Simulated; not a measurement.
# Ru: a trial structure relaxed, part 2 of 2

Aim: relax Ru from this start, simple hexagonal type (P6/mmm, No. 191), and see where it ends.

DFT r2SCAN, scalar-relativistic, plane waves, PAW. Earlier steps stand in the parts before.

### Step 4. The relaxation

File input.yaml:

```yaml
crystal:
  lattice:
    - [2.6980741828, 0.0, 0.0]
    - [-1.3490370914, 2.3366007836, 0.0]
    - [0.0, 0.0, 2.3472002113]
  atoms:
    - { symbol: Ru, position: [0.0, 0.0, 0.0] }
basis:
  ecutwfc: 500
kpoints:
  mp_grid: { grid: [24, 24, 24] }
hamiltonian:
  xc: r2scan
scf:
  occupations: { method: gaussian, width: 0.1 }
output:
  forces: true
  stress: true
  eigenvalues: true
relax:
  adjacent_minimum: "off"
  f_tol: 0.01
  max_steps: 80
  cell: { stress_tol: 0.05 }
```

Log:

```text
Warning: RAYON_NUM_THREADS=1 ignored (pool sized by the plan → 1); use --threads N
Engine: dft, x86_64-unknown-linux-gnu
Pseudopotentials: kind: paw
Pseudopotential: Ru, paw, valence charge 16, recommended cutoff 500 eV (meta_gga), Ru.paw
Functional definition: r2SCAN
  parameter k0 = 0.174
  parameter k1 = 0.065
  parameter a1 = 4.9479
  exchange = r2scan_x(k0 = k0, k1 = k1, a1 = a1)
  correlation = r2scan_c
Crystal: 1 atoms, lattice volume = 14.798 Å³
Basis set: ecut = 500 eV, 381 PW (Γ), exchange–correlation on 80×80×72 points (64 copies of the dense FFT grid, shifted against one another)
Bands: 12, of which v1, the nominal top of the filled ones, is band 8 counted from 1 (7 counted from 0)
Symmetry: 24 space group operations
Space group: P6/mmm (ITA 191), of the structure as read, at distance tolerance 2.5e-5 Å
k-points: 793 of 13824
Non-local potential: Ru, projectors of the file, l = 0: 3, l = 1: 2, l = 2: 2, l = 3: 1
PAW form: soft (Blöchl's): semilocal exchange-correlation on the pseudo side does not see the compensation charge
PAW frozen core: Ru, regenerated for the run's functional (the file was generated under x = pbe(κ = 0.804, μ = 0.2195149727645171), c = pbe(β = 0.06672455060314922))
PAW one-centre angular grid: Ru, 590 points (default); XC on 160 Gauss nodes
Initial density: superposition of atomic densities (neutral atoms: chi_scale 0, normalization atom), corrected by the library's trained network
Initial wavefunctions: pseudopotential atomic-orbital guess
Functional: x = r2scan, c = r2scan; τ floored in thin density (d = 2e-4 eV/Å³)
SCF iter   1: F=—  HF=-5889.813310 eV  |F-HF|=—  |Δ(HF+E_count)|=         —  Δρ=1.57e-2  dr2=1.24e-2  dr2_τ=4.60e-3  ethr=1.77e-3  ⟨swp⟩=5.3  Hψ=56566  notcnv=0
preconditioner: auto → none  [metal: Δε(μ)=0.003 eV  Ē_g=11.239 eV  σ=0.100 eV  W_gap=0.02  n_scr=8 (ndim 8)  ℏωp=27.3 eV  f_vac=0.000  D(μ)=1.36/eV (n_scr^D=20)  sad-step TF]
SCF iter   2: F=—  HF=-5889.821404 eV  |F-HF|=—  |Δ(HF+E_count)|=   8.09e-3  Δρ=7.71e-3  dr2=2.88e-3  dr2_τ=1.04e-4  ethr=7.76e-5  ⟨swp⟩=2.5  Hψ=24389  notcnv=0  defer=89
SCF iter   3: F=—  HF=-5889.821878 eV  |F-HF|=—  |Δ(HF+E_count)|=   4.75e-4  Δρ=1.89e-3  dr2=3.72e-4  dr2_τ=5.74e-5  ethr=1.80e-5  ⟨swp⟩=2.6  Hψ=14188  notcnv=0  defer=89
SCF iter   4: F=—  HF=-5889.821829 eV  |F-HF|=—  |Δ(HF+E_count)|=   4.96e-5  Δρ=3.14e-4  dr2=4.55e-6  dr2_τ=1.37e-6  ethr=2.32e-6  ⟨swp⟩=2.5  Hψ=14111  notcnv=0  defer=89
SCF iter   5: F=—  HF=-5889.821852 eV  |F-HF|=—  |Δ(HF+E_count)|=   2.37e-5  Δρ=1.21e-4  dr2=8.40e-7  dr2_τ=1.02e-7  ethr=2.84e-8  ⟨swp⟩=2.6  Hψ=15099  notcnv=0  defer=89
SCF iter   6: F=-5889.821855 eV  HF=-5889.821855 eV  |F-HF|=2.45e-8  |Δ(HF+E_count)|=   2.63e-6  Δρ=2.63e-5  dr2=4.14e-8  dr2_τ=7.34e-9  ethr=6.25e-10  ⟨swp⟩=4.3  Hψ=50444  notcnv=0
SCF 1 converged in 6 iterations: F = -5889.821855 eV  dr2 = 4.14e-8
relax step   1: F+E_penalty+E_count = -5889.82185507 eV  Δ(F+E_penalty+E_count) = +0.000e0 eV  max|allowed force component| = 0.000e0 eV/Å  Δτ_max = 0.0000 Å  P = +0.263 GPa  Ω = 14.798 Å³  (6 SCF iters, dr2 threshold 1.00e-7 eV, accepted)
Crystal: 1 atoms, lattice volume = 14.721 Å³
Initial density: handed on by an earlier stage of this run
Initial wavefunctions: those handed on with the density
iter 1 solved again at ethr=2.03e-6 eV; its pass at ethr=3.10e-3 eV (dr2=3.25e-4 eV) is discarded
SCF iter   1: F=—  HF=-5889.821586 eV  |F-HF|=—  |Δ(HF+E_count)|=         —  Δρ=2.35e-3  dr2=2.87e-4  dr2_τ=3.22e-3  ethr=2.03e-6  ⟨swp⟩=2.2  Hψ=70784  notcnv=0
preconditioner: auto → none  [metal: Δε(μ)=0.004 eV  Ē_g=11.278 eV  σ=0.100 eV  W_gap=0.03  n_scr=8 (ndim 8)  ℏωp=27.4 eV  f_vac=0.000  D(μ)=1.36/eV (n_scr^D=20)]
SCF iter   2: F=—  HF=-5889.824737 eV  |F-HF|=—  |Δ(HF+E_count)|=   3.15e-3  Δρ=9.91e-4  dr2=5.88e-5  dr2_τ=9.25e-6  ethr=1.79e-6  ⟨swp⟩=2.0  Hψ=15734  notcnv=0
SCF iter   3: F=—  HF=-5889.824726 eV  |F-HF|=—  |Δ(HF+E_count)|=   1.15e-5  Δρ=3.91e-4  dr2=4.45e-6  dr2_τ=9.06e-7  ethr=3.67e-7  ⟨swp⟩=2.5  Hψ=14383  notcnv=0
SCF iter   4: F=—  HF=-5889.824727 eV  |F-HF|=—  |Δ(HF+E_count)|=   1.41e-6  Δρ=1.37e-4  dr2=7.15e-7  dr2_τ=3.37e-8  ethr=2.78e-8  ⟨swp⟩=2.0  Hψ=14697  notcnv=0
SCF iter   5: F=—  HF=-5889.824727 eV  |F-HF|=—  |Δ(HF+E_count)|=   2.75e-7  Δρ=4.17e-5  dr2=1.15e-7  dr2_τ=7.98e-9  ethr=4.47e-9  ⟨swp⟩=1.1  Hψ=10206  notcnv=0
SCF iter   6: F=-5889.824727 eV  HF=-5889.824727 eV  |F-HF|=2.10e-9  |Δ(HF+E_count)|=   2.04e-8  Δρ=8.22e-6  dr2=8.31e-9  dr2_τ=3.19e-10  ethr=6.25e-10  ⟨swp⟩=4.0  Hψ=31828  notcnv=0
SCF 2 converged in 6 iterations: F = -5889.824727 eV  dr2 = 8.31e-9
relax step   2: F+E_penalty+E_count = -5889.82472737 eV  Δ(F+E_penalty+E_count) = -2.872e-3 eV  max|allowed force component| = 0.000e0 eV/Å  Δτ_max = 0.0000 Å  P = +1.029 GPa  Ω = 14.721 Å³  energy of the carried Pulay correction = +4.366e-5 eV  (6 SCF iters, dr2 threshold 1.00e-7 eV, accepted)
Crystal: 1 atoms, lattice volume = 14.826 Å³
iter 1 solved again at ethr=1.08e-6 eV; its pass at ethr=3.10e-3 eV (dr2=1.73e-4 eV) is discarded
SCF iter   1: F=—  HF=-5889.822559 eV  |F-HF|=—  |Δ(HF+E_count)|=         —  Δρ=1.85e-3  dr2=1.85e-4  dr2_τ=2.68e-3  ethr=1.08e-6  ⟨swp⟩=2.4  Hψ=70400  notcnv=0
preconditioner: auto → none  [metal: Δε(μ)=0.001 eV  Ē_g=11.188 eV  σ=0.100 eV  W_gap=0.00  n_scr=8 (ndim 8)  ℏωp=27.3 eV  f_vac=0.000  D(μ)=1.47/eV (n_scr^D=20)]
SCF iter   2: F=—  HF=-5889.825245 eV  |F-HF|=—  |Δ(HF+E_count)|=   2.69e-3  Δρ=9.48e-4  dr2=7.40e-5  dr2_τ=1.06e-5  ethr=1.08e-6  ⟨swp⟩=2.0  Hψ=15751  notcnv=0
SCF iter   3: F=—  HF=-5889.825227 eV  |F-HF|=—  |Δ(HF+E_count)|=   1.83e-5  Δρ=4.19e-4  dr2=6.36e-6  dr2_τ=5.79e-7  ethr=4.63e-7  ⟨swp⟩=2.5  Hψ=13879  notcnv=0
SCF iter   4: F=—  HF=-5889.825229 eV  |F-HF|=—  |Δ(HF+E_count)|=   2.00e-6  Δρ=9.52e-5  dr2=8.82e-7  dr2_τ=5.77e-8  ethr=3.97e-8  ⟨swp⟩=2.8  Hψ=16328  notcnv=0
SCF iter   5: F=—  HF=-5889.825229 eV  |F-HF|=—  |Δ(HF+E_count)|=   3.09e-8  Δρ=3.58e-5  dr2=1.46e-7  dr2_τ=7.31e-9  ethr=5.52e-9  ⟨swp⟩=1.8  Hψ=13480  notcnv=0
SCF iter   6: F=-5889.825229 eV  HF=-5889.825229 eV  |F-HF|=3.14e-9  |Δ(HF+E_count)|=   1.62e-9  Δρ=7.59e-6  dr2=8.91e-9  dr2_τ=3.18e-10  ethr=6.25e-10  ⟨swp⟩=4.0  Hψ=32053  notcnv=0
SCF 3 converged in 6 iterations: F = -5889.825229 eV  dr2 = 8.91e-9
relax step   3: F+E_penalty+E_count = -5889.82522896 eV  Δ(F+E_penalty+E_count) = -5.016e-4 eV  max|allowed force component| = 0.000e0 eV/Å  Δτ_max = 0.0000 Å  P = -1.233 GPa  Ω = 14.826 Å³  energy of the carried Pulay correction = -4.997e-5 eV  (6 SCF iters, dr2 threshold 1.00e-7 eV, accepted)
Crystal: 1 atoms, lattice volume = 14.756 Å³
iter 1 solved again at ethr=3.16e-7 eV; its pass at ethr=3.10e-3 eV (dr2=5.05e-5 eV) is discarded
SCF iter   1: F=—  HF=-5889.824838 eV  |F-HF|=—  |Δ(HF+E_count)|=         —  Δρ=6.68e-4  dr2=4.95e-5  dr2_τ=6.30e-4  ethr=3.16e-7  ⟨swp⟩=2.0  Hψ=64947  notcnv=0
preconditioner: auto → none  [metal: Δε(μ)=0.002 eV  Ē_g=11.245 eV  σ=0.100 eV  W_gap=0.01  n_scr=8 (ndim 8)  ℏωp=27.3 eV  f_vac=0.000  D(μ)=1.51/eV (n_scr^D=20)]
SCF iter   2: F=—  HF=-5889.825618 eV  |F-HF|=—  |Δ(HF+E_count)|=   7.80e-4  Δρ=4.71e-4  dr2=2.58e-5  dr2_τ=4.09e-6  ethr=3.09e-7  ⟨swp⟩=2.0  Hψ=15703  notcnv=0
SCF iter   3: F=—  HF=-5889.825611 eV  |F-HF|=—  |Δ(HF+E_count)|=   7.21e-6  Δρ=2.02e-4  dr2=2.93e-6  dr2_τ=2.89e-7  ethr=1.61e-7  ⟨swp⟩=2.3  Hψ=13445  notcnv=0
SCF iter   4: F=—  HF=-5889.825611 eV  |F-HF|=—  |Δ(HF+E_count)|=   1.58e-8  Δρ=6.38e-5  dr2=6.35e-7  dr2_τ=3.55e-8  ethr=1.83e-8  ⟨swp⟩=2.0  Hψ=14970  notcnv=0
SCF iter   5: F=—  HF=-5889.825611 eV  |F-HF|=—  |Δ(HF+E_count)|=   1.25e-7  Δρ=3.26e-5  dr2=1.60e-7  dr2_τ=6.06e-9  ethr=3.97e-9  ⟨swp⟩=1.4  Hψ=11233  notcnv=0
SCF iter   6: F=-5889.825611 eV  HF=-5889.825611 eV  |F-HF|=2.04e-8  |Δ(HF+E_count)|=   3.38e-8  Δρ=1.42e-5  dr2=3.11e-8  dr2_τ=1.34e-9  ethr=6.25e-10  ⟨swp⟩=4.0  Hψ=28593  notcnv=0
SCF 4 converged in 6 iterations: F = -5889.825611 eV  dr2 = 3.11e-8
relax step   4: F+E_penalty+E_count = -5889.82561077 eV  Δ(F+E_penalty+E_count) = -3.818e-4 eV  max|allowed force component| = 0.000e0 eV/Å  Δτ_max = 0.0000 Å  P = -0.081 GPa  Ω = 14.756 Å³  energy of the carried Pulay correction = +1.289e-6 eV  (6 SCF iters, dr2 threshold 1.00e-7 eV, accepted)
Crystal: 1 atoms, lattice volume = 14.745 Å³
iter 1 solved again at ethr=9.38e-8 eV; its pass at ethr=3.10e-3 eV (dr2=1.50e-5 eV) is discarded
SCF iter   1: F=—  HF=-5889.825521 eV  |F-HF|=—  |Δ(HF+E_count)|=         —  Δρ=5.42e-4  dr2=1.51e-5  dr2_τ=1.38e-4  ethr=9.38e-8  ⟨swp⟩=3.0  Hψ=68220  notcnv=0
preconditioner: auto → none  [metal: Δε(μ)=0.006 eV  Ē_g=11.249 eV  σ=0.100 eV  W_gap=0.03  n_scr=8 (ndim 8)  ℏωp=27.4 eV  f_vac=0.000  D(μ)=1.54/eV (n_scr^D=20)]
SCF iter   2: F=—  HF=-5889.825645 eV  |F-HF|=—  |Δ(HF+E_count)|=   1.24e-4  Δρ=2.34e-4  dr2=2.44e-6  dr2_τ=3.98e-7  ethr=9.38e-8  ⟨swp⟩=2.0  Hψ=15607  notcnv=0
SCF iter   3: F=—  HF=-5889.825644 eV  |F-HF|=—  |Δ(HF+E_count)|=   2.66e-7  Δρ=8.49e-5  dr2=2.61e-7  dr2_τ=4.49e-8  ethr=1.53e-8  ⟨swp⟩=2.6  Hψ=14980  notcnv=0
SCF iter   4: F=-5889.825645 eV  HF=-5889.825645 eV  |F-HF|=1.04e-9  |Δ(HF+E_count)|=   5.00e-8  Δρ=1.93e-5  dr2=2.31e-8  dr2_τ=2.26e-9  ethr=4.83e-10  ⟨swp⟩=5.0  Hψ=43565  notcnv=0
SCF 5 converged in 4 iterations: F = -5889.825645 eV  dr2 = 2.31e-8
relax step   5: F+E_penalty+E_count = -5889.82564452 eV  Δ(F+E_penalty+E_count) = -3.375e-5 eV  max|allowed force component| = 0.000e0 eV/Å  Δτ_max = 0.0000 Å  P = +0.016 GPa  Ω = 14.745 Å³  energy of the carried Pulay correction = +6.272e-6 eV  (4 SCF iters, dr2 threshold 7.73e-8 eV, accepted)
Crystal: 1 atoms, lattice volume = 14.744 Å³
iter 1 solved again at ethr=1.23e-8 eV; its pass at ethr=3.10e-3 eV (dr2=1.97e-6 eV) is discarded
SCF iter   1: F=—  HF=-5889.825631 eV  |F-HF|=—  |Δ(HF+E_count)|=         —  Δρ=2.12e-4  dr2=2.16e-6  dr2_τ=1.81e-5  ethr=1.23e-8  ⟨swp⟩=3.1  Hψ=68731  notcnv=0
preconditioner: auto → none  [metal: Δε(μ)=0.005 eV  Ē_g=11.253 eV  σ=0.100 eV  W_gap=0.03  n_scr=8 (ndim 8)  ℏωp=27.4 eV  f_vac=0.000  D(μ)=1.55/eV (n_scr^D=20)]
SCF iter   2: F=—  HF=-5889.825646 eV  |F-HF|=—  |Δ(HF+E_count)|=   1.49e-5  Δρ=9.28e-5  dr2=2.90e-7  dr2_τ=4.10e-8  ethr=1.23e-8  ⟨swp⟩=2.0  Hψ=15465  notcnv=0
SCF iter   3: F=—  HF=-5889.825646 eV  |F-HF|=—  |Δ(HF+E_count)|=   2.69e-8  Δρ=2.64e-5  dr2=3.34e-8  dr2_τ=5.39e-9  ethr=1.81e-9  ⟨swp⟩=2.3  Hψ=15391  notcnv=0
SCF iter   4: F=-5889.825646 eV  HF=-5889.825646 eV  |F-HF|=3.99e-10  |Δ(HF+E_count)|=   6.66e-9  Δρ=6.94e-6  dr2=3.30e-9  dr2_τ=2.42e-10  ethr=6.18e-11  ⟨swp⟩=4.0  Hψ=31792  notcnv=0
SCF 6 converged in 4 iterations: F = -5889.825646 eV  dr2 = 3.30e-9
relax step   6: F+E_penalty+E_count = -5889.82564592 eV  Δ(F+E_penalty+E_count) = -1.403e-6 eV  max|allowed force component| = 0.000e0 eV/Å  Δτ_max = 0.0000 Å  P = -0.004 GPa  Ω = 14.744 Å³  energy of the carried Pulay correction = +5.679e-6 eV  (4 SCF iters, dr2 threshold 9.89e-9 eV, accepted)
Initial wavefunctions: pseudopotential atomic-orbital guess (no wavefunctions were taken with the density)
iter 1 solved again at ethr=1.79e-8 eV; its pass at ethr=3.10e-3 eV (dr2=2.86e-6 eV) is discarded
SCF iter   1: F=—  HF=-5889.825576 eV  |F-HF|=—  |Δ(HF+E_count)|=         —  Δρ=2.97e-4  dr2=3.43e-7  dr2_τ=9.75e-7  ethr=1.79e-8  ⟨swp⟩=3.0  Hψ=83395  notcnv=0
preconditioner: auto → none  [metal: Δε(μ)=0.006 eV  Ē_g=11.253 eV  σ=0.100 eV  W_gap=0.03  n_scr=8 (ndim 8)  ℏωp=27.4 eV  f_vac=0.000  D(μ)=1.55/eV (n_scr^D=20)]
SCF iter   2: F=—  HF=-5889.825629 eV  |F-HF|=—  |Δ(HF+E_count)|=   5.31e-5  Δρ=1.47e-4  dr2=7.26e-8  dr2_τ=1.26e-6  ethr=2.14e-9  ⟨swp⟩=2.1  Hψ=12809  notcnv=0
SCF iter   3: F=—  HF=-5889.825651 eV  |F-HF|=—  |Δ(HF+E_count)|=   2.22e-5  Δρ=2.36e-5  dr2=6.87e-9  dr2_τ=3.05e-8  ethr=4.54e-10  ⟨swp⟩=2.6  Hψ=14601  notcnv=0
SCF iter   4: F=—  HF=-5889.825651 eV  |F-HF|=—  |Δ(HF+E_count)|=   5.16e-7  Δρ=5.38e-6  dr2=1.06e-9  dr2_τ=1.20e-9  ethr=4.29e-11  ⟨swp⟩=2.9  Hψ=15807  notcnv=0
SCF iter   5: F=—  HF=-5889.825651 eV  |F-HF|=—  |Δ(HF+E_count)|=   2.25e-8  Δρ=1.67e-6  dr2=1.35e-10  dr2_τ=5.05e-11  ethr=6.65e-12  ⟨swp⟩=2.0  Hψ=12862  notcnv=0
SCF iter   6: F=-5889.825651 eV  HF=-5889.825651 eV  |F-HF|=9.09e-12  |Δ(HF+E_count)|=   1.09e-9  Δρ=2.71e-7  dr2=4.33e-12  dr2_τ=2.23e-13  ethr=1.00e-12  ⟨swp⟩=4.0  Hψ=45931  notcnv=0
SCF 7 converged in 6 iterations: F = -5889.825651 eV  dr2 = 4.33e-12
relax step   7: F+E_penalty+E_count = -5889.82565144 eV  Δ(F+E_penalty+E_count) = -5.518e-6 eV  max|allowed force component| = 0.000e0 eV/Å  Δτ_max = 0.0000 Å  P = -0.009 GPa  Ω = 14.744 Å³  stress off target by 1.33e-2 GPa  SCF on the basis re-selected at this cell (its energy is not comparable with the rows above)  (6 SCF iters)
basis re-selected at this cell: Δ(F+E_penalty+E_count) = -5.518e-6 eV, ΔP = -0.005 GPa vs the last step (what re-selecting the basis moved, of the pressure what is left beyond the Pulay correction that the steps carried, after the strain that the cell walked since its last selection, with what the two solves' SCF thresholds leave and, on support functions, any second-order correction that the steps lacked; it is no measure of the basis error at this ecutwfc). This SCF's stress stands 1.33e-2 GPa from its target on what of the cell is left free (relax.cell.stress_tol is 5.00e-2 GPa) and its largest allowed force component is 0.00e0 eV/Å (relax.f_tol is 1.00e-2 eV/Å): within both
SCF converged after 6 iterations
Free energy (F): -5889.825651 eV
Harris-Foulkes:  -5889.825651 eV  (|F-HF|=9.09e-12)
Internal energy: -5889.817893 eV  (E = F + TS)
E sigma→0 (E₀):  -5889.821772 eV
Entropy (-TS):   -0.007759 eV (-7.759 meV/atom)
Fermi energy:    21.323347 eV
--- Per-component energies (eV) ---
  E_band       = -99.615817
  E_kinetic    = 515.709086
  E_local      = -1391.942347  (includes V_loc(G=0)·N_el)
  E_nonlocal   = 345.087303
  E_hartree    = 454.394884
  E_xc         = -183.676596
  E_vxc        = -266.030824  (∫ρ·V_xc dr)
  E_paw        = -3479.897581  (= ΣΔE_a)
  E_vpaw       = -229.985107  (= ΣTr[D̂ρ^β])
  E_aug_tail   = 0.000096  (compensation charges beyond the density's cutoff)
  E_vtau       = 18.756178  (kinetic-family band-sum trace: ∫τ·v_τ [+ j·A + Jᵃ·Aᵃ] dr)
  E_ewald      = -2149.181782
  E_core_change = -0.310956  (= ΣΔE_core)
  E_smearing   = -0.007759  (= −TS)
  E_closure    = 0.000000  (closes the sum)
  Σ components = -5889.825651   (vs F -5889.825651, Δ=0.00e0)
--- Forces (eV/Å), atoms counted from 1 ---
  atom   1  Ru     0.00000000     0.00000000     0.00000000
  max |Σ_I F_I| component: 8.22e-33 eV/Å
--- Stress (GPa, compression-positive) ---
       -0.013299       0.000000      -0.000000
        0.000000      -0.013299      -0.000000
       -0.000000      -0.000000       0.000284
  P = ⅓ Tr σ = -0.0088 GPa (-0.088 kbar)
--- Band table (eV; the first three rows and the last of 793) ---
  k-point 0: bands = ["-53.8786", "-22.5084", "-22.5084", "-22.2798", "13.5438", "15.2020", "18.7659", "18.7659", "23.3394", "23.3394", "36.5231", "40.5784"]
  k-point 1: bands = ["-53.8744", "-22.5056", "-22.5056", "-22.3115", "13.6044", "15.2799", "18.7795", "18.7795", "23.2619", "23.2619", "36.5647", "40.1466"]
  k-point 2: bands = ["-53.8621", "-22.4973", "-22.4973", "-22.4037", "13.7758", "15.5184", "18.8195", "18.8195", "23.0402", "23.0402", "36.6892", "39.0902"]
  k-point 792: bands = ["-53.4803", "-23.8269", "-22.9382", "-22.9382", "16.1420", "16.1420", "19.8174", "19.8174", "24.5653", "32.8249", "35.7200", "35.7200"]
--- Relaxed structure (6 steps of the walk, 6 accepted, 1 SCFs on fresh bases) ---
  F+E_penalty+E_count = -5889.82565144 eV   max|allowed force component| = 0.000e0 eV/Å   (the final SCF, on the basis selected at the relaxed cell)
  cell:  # Å, volume = 14.7443 Å³
    - [2.6718999861348043, 0.0, 0.0]
    - [-1.3359499930674021, 2.31393326436403, 0.0]
    - [0.0, 0.0, 2.3848078037386706]
  atoms:
    - { symbol: Ru, position: [0.0, 0.0, 0.0] }
```

Run time: 1.8 min. Hardware: 1 thread of an x86-64 CPU, shared host; peak memory 0.57 GiB.

The steps of the relaxation:

```csv
step,E - E(step 1) (eV/cell),largest force component (eV/Å),pressure (GPa),volume (Å³)
1,0.0000,0.0000,0.26,14.80
2,-0.0029,0.0000,1.03,14.72
3,-0.0034,0.0000,-1.23,14.83
4,-0.0038,0.0000,-0.08,14.76
5,-0.0038,0.0000,0.02,14.75
6,-0.0038,0.0000,0.00,14.74
7,-0.0038,0.0000,-0.01,14.74
```

Step 1 is the start. Step 7 repeats the geometry before it on a plane-wave basis chosen anew for that cell, so its energy need not be comparable with the rows above.

|  | before | after | change |
| --- | --- | --- | --- |
| a (Å) | 2.698 | 2.672 | -1.0 % |
| b (Å) | 2.698 | 2.672 | -1.0 % |
| c (Å) | 2.347 | 2.385 | +1.6 % |
| volume (Å³/atom) | 14.80 | 14.74 | -0.4 % |
| shortest distance (Å) | 2.347 | 2.385 | +1.6 % |
| space group (0.01 Å) | P6/mmm | P6/mmm | same |

The run keeps the 24 symmetry operations of the start, so it could not have lowered the symmetry.

### Step 5. Results

This closing draws on all 2 parts. Changes of volume or cell count from the first structure of part 1.

```
       quantity                                                                       value
           cell  a = 2.672 Å, b = 2.672 Å, c = 2.385 Å, α = 90.00°, β = 90.00°, γ = 120.00°
    space group                                                            P6/mmm (No. 191)
         volume                                                               14.74 Å³/atom
gap on the mesh                                                                none (metal)
```

The space group stayed P6/mmm, and from the first guess the volume went from 13.77 to 14.74 Å³/atom.
